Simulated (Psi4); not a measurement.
# PBE0/def2-TZVP (density fitting, core potential, sweep point 6) run of InCNF2 (SMILES N#[C][In]([F])[F])

Aim: the vertical singlet–triplet gap of InCNF2 at PBE0/def2-TZVP (density fitting, core potential, sweep point 6), from 2 runs. 

The results are computed with Psi4 1.11.

4 further runs of the same task are left out: 4 set aside as unsound or not needed. Runs told in other sessions of the task aren't counted.

## 1. Starting point

InCNF2: 5 atoms, total charge 0, spin state singlet. As SMILES, `N#[C][In]([F])[F]`. Geometry: relaxed at PBE0-D4/def2-TZVP.

Bond lengths: N1–C2 1.152 Å, C2–In3 2.072 Å, In3–F4 1.919 Å, In3–F5 1.919 Å. Angles: N1–C2–In3 180.0°, C2–In3–F4 123.5°, C2–In3–F5 123.5°, F4–In3–F5 112.9°.

## 2. A single-point energy at PBE0/def2-TZVP (density fitting, core potential, sweep point 6)

File job.dat:

```
memory 1600 MB

molecule system {
  0 1
  N      1.298000    -1.592200     1.589600
  C      0.724900    -0.890300     0.878600
  In    -0.306000     0.372300    -0.400300
  F     -1.872100    -0.154800    -1.375500
  F      0.205100     2.191400    -0.733700
  symmetry c1
}

set globals {
  basis                def2-TZVP
  reference            rks
  puream               true
  scf_type             df
  dft_radial_points    99
  dft_spherical_points 590
  d_convergence        1e-08
  e_convergence        1e-08
}

e_tot, wfn = energy('pbe0', return_wfn=True)
print_variables()
```

The run is started by

```
$ psi4 -n 1 job.dat job.out
```

job.out, cut to the lines that bear on the results:

```text
[...]
    !!!  WARNING: ECP capability is in beta. Please check occupations closely.  !!!
[...]
  Running in c1 symmetry.
[...]
  Nuclear repulsion =  224.094838561306574
[...]
  Multiplicity = 1
[...]
  Nalpha       = 26
  Nbeta        = 26
[...]
    Number of basis functions: 174
[...]
   @DF-RKS iter   1:  -482.23875644583188   -1.49552e+00   5.19382e-03 ADIIS/DIIS
[...]
   @DF-RKS iter  12:  -482.53762756102793   -3.12639e-12   5.76847e-09 DIIS
[...]
    Orbital Energies [Eh]
    ---------------------
    Doubly Occupied:
       1A    -24.748195     2A    -24.748192     3A    -14.424838
       4A    -10.289559     5A     -4.796127     6A     -3.200124
       7A     -3.187320     8A     -3.186584     9A     -1.181773
      10A     -1.180078    11A     -0.966242    12A     -0.872107
      13A     -0.866145    14A     -0.865481    15A     -0.859872
      16A     -0.852111    17A     -0.559145    18A     -0.478546
      19A     -0.445671    20A     -0.431155    21A     -0.423777
      22A     -0.418230    23A     -0.414297    24A     -0.397379
      25A     -0.396698    26A     -0.394518
[...]
  @DF-RKS Final Energy:  -482.53762756102793
   => Energetics <=
    Nuclear Repulsion Energy =            224.0948385613065739
    One-Electron Energy =               -1185.3324465719711043
    Two-Electron Energy =                 516.4935458469230980
    DFT Exchange-Correlation Energy =     -37.7935653972865140
    Empirical Dispersion Energy =           0.0000000000000000
    VV10 Nonlocal Energy =                  0.0000000000000000
    Total Energy =                       -482.5376275610279322
[...]
 Multipole Moments:
 ------------------------------------------------------------------------------------
     Multipole            Electronic (a.u.)      Nuclear  (a.u.)        Total (a.u.)
 ------------------------------------------------------------------------------------
 L = 1.  Multiply by 2.5417464519 to convert [e a0] to [Debye]
 Dipole X            :         -6.9252326            6.8408331           -0.0843995
 Dipole Y            :          8.4825537           -8.3790718            0.1034819
 Dipole Z            :         -8.5928823            8.4879809           -0.1049014
 Magnitude           :                                                    0.1698119
[...]
```

It took 19 s on 1 thread of AMD EPYC 7B13 (Zen 3), shared host; peak memory 1.3 GiB.

## 3. The triplet

File input.inp:

```
memory 1600 mb

molecule molecule1 {
  0 3
  N      1.298000    -1.592200     1.589600
  C      0.724900    -0.890300     0.878600
  In    -0.306000     0.372300    -0.400300
  F     -1.872100    -0.154800    -1.375500
  F      0.205100     2.191400    -0.733700
  symmetry c1
}

set globals {
  basis                def2-TZVP
  reference            uks
  puream               true
  scf_type             df
  dft_radial_points    99
  dft_spherical_points 590
  d_convergence        1e-08
  e_convergence        1e-08
  maxiter              100
}

e, wfn = energy("pbe0", return_wfn=True)
print_variables()
```

The run is started by

```
$ psi4 -n 1 input.inp input.out
```

input.out, cut to the lines that bear on the results:

```text
[...]
  Running in c1 symmetry.
[...]
  Nuclear repulsion =  224.094838561306574
[...]
  Multiplicity = 3
[...]
  Nalpha       = 27
  Nbeta        = 25
[...]
    Number of basis functions: 174
[...]
   @DF-UKS iter   1:  -481.84514640796692   -1.10191e+00   6.04972e-03 ADIIS/DIIS
[...]
   @DF-UKS iter  37:  -482.31544859591042   -2.41016e-11   8.13654e-09 DIIS
[...]
   @S^2 Observed:                2.010760968E+00
[...]
    Orbital Energies [Eh]
    ---------------------
    Alpha Occupied:
       1A    -24.791234     2A    -24.791230     3A    -14.453227
       4A    -10.307109     5A     -4.762266     6A     -3.158486
       7A     -3.155897     8A     -3.154819     9A     -1.226660
      10A     -1.224897    11A     -0.992177    12A     -0.844482
      13A     -0.830601    14A     -0.829737    15A     -0.829027
      16A     -0.828191    17A     -0.579309    18A     -0.513038
      19A     -0.503118    20A     -0.476966    21A     -0.460705
      22A     -0.456933    23A     -0.449716    24A     -0.441888
      25A     -0.416138    26A     -0.414587    27A     -0.181121
    Alpha Virtual:
[...]
  @DF-UKS Final Energy:  -482.31544859591042
   => Energetics <=
    Nuclear Repulsion Energy =            224.0948385613065739
    One-Electron Energy =               -1185.0824692882999898
    Two-Electron Energy =                 516.4107471490980288
    DFT Exchange-Correlation Energy =     -37.7385650180150236
    Empirical Dispersion Energy =           0.0000000000000000
    VV10 Nonlocal Energy =                  0.0000000000000000
    Total Energy =                       -482.3154485959104250
  UHF NO Occupations:
  HONO-2 :   25  A 1.9974353
  HONO-1 :   26  A 1.0000000
[...]
 Multipole Moments:
 ------------------------------------------------------------------------------------
     Multipole            Electronic (a.u.)      Nuclear  (a.u.)        Total (a.u.)
 ------------------------------------------------------------------------------------
 L = 1.  Multiply by 2.5417464519 to convert [e a0] to [Debye]
 Dipole X            :         -6.7811375            6.8408331            0.0596956
 Dipole Y            :          8.3058798           -8.3790718           -0.0731921
 Dipole Z            :         -8.4136124            8.4879809            0.0743685
 Magnitude           :                                                    0.1202136
[...]
```

Wall time 75 s (1 thread of AMD EPYC 7B13 (Zen 3), shared host); peak memory 1.3 GiB.

## 4. Results

At PBE0/def2-TZVP (density fitting, core potential, sweep point 6):

```
                                        quantity          value
                           singlet: total energy  -482.53763 Eh
                          singlet: dipole moment         0.43 D
                            singlet: HOMO energy      -10.74 eV
                            singlet: LUMO energy       -2.87 eV
                          singlet: HOMO–LUMO gap        7.87 eV
                           triplet: total energy  -482.31545 Eh
                          triplet: dipole moment         0.31 D
     triplet: HOMO energy (highest over α and β)       -4.93 eV
                                   triplet: ⟨S²⟩          2.011
vertical energy of the triplet above the singlet       6.046 eV
```

What this shows: At this shape the triplet lies 6.05 eV (583 kJ/mol) above the singlet.
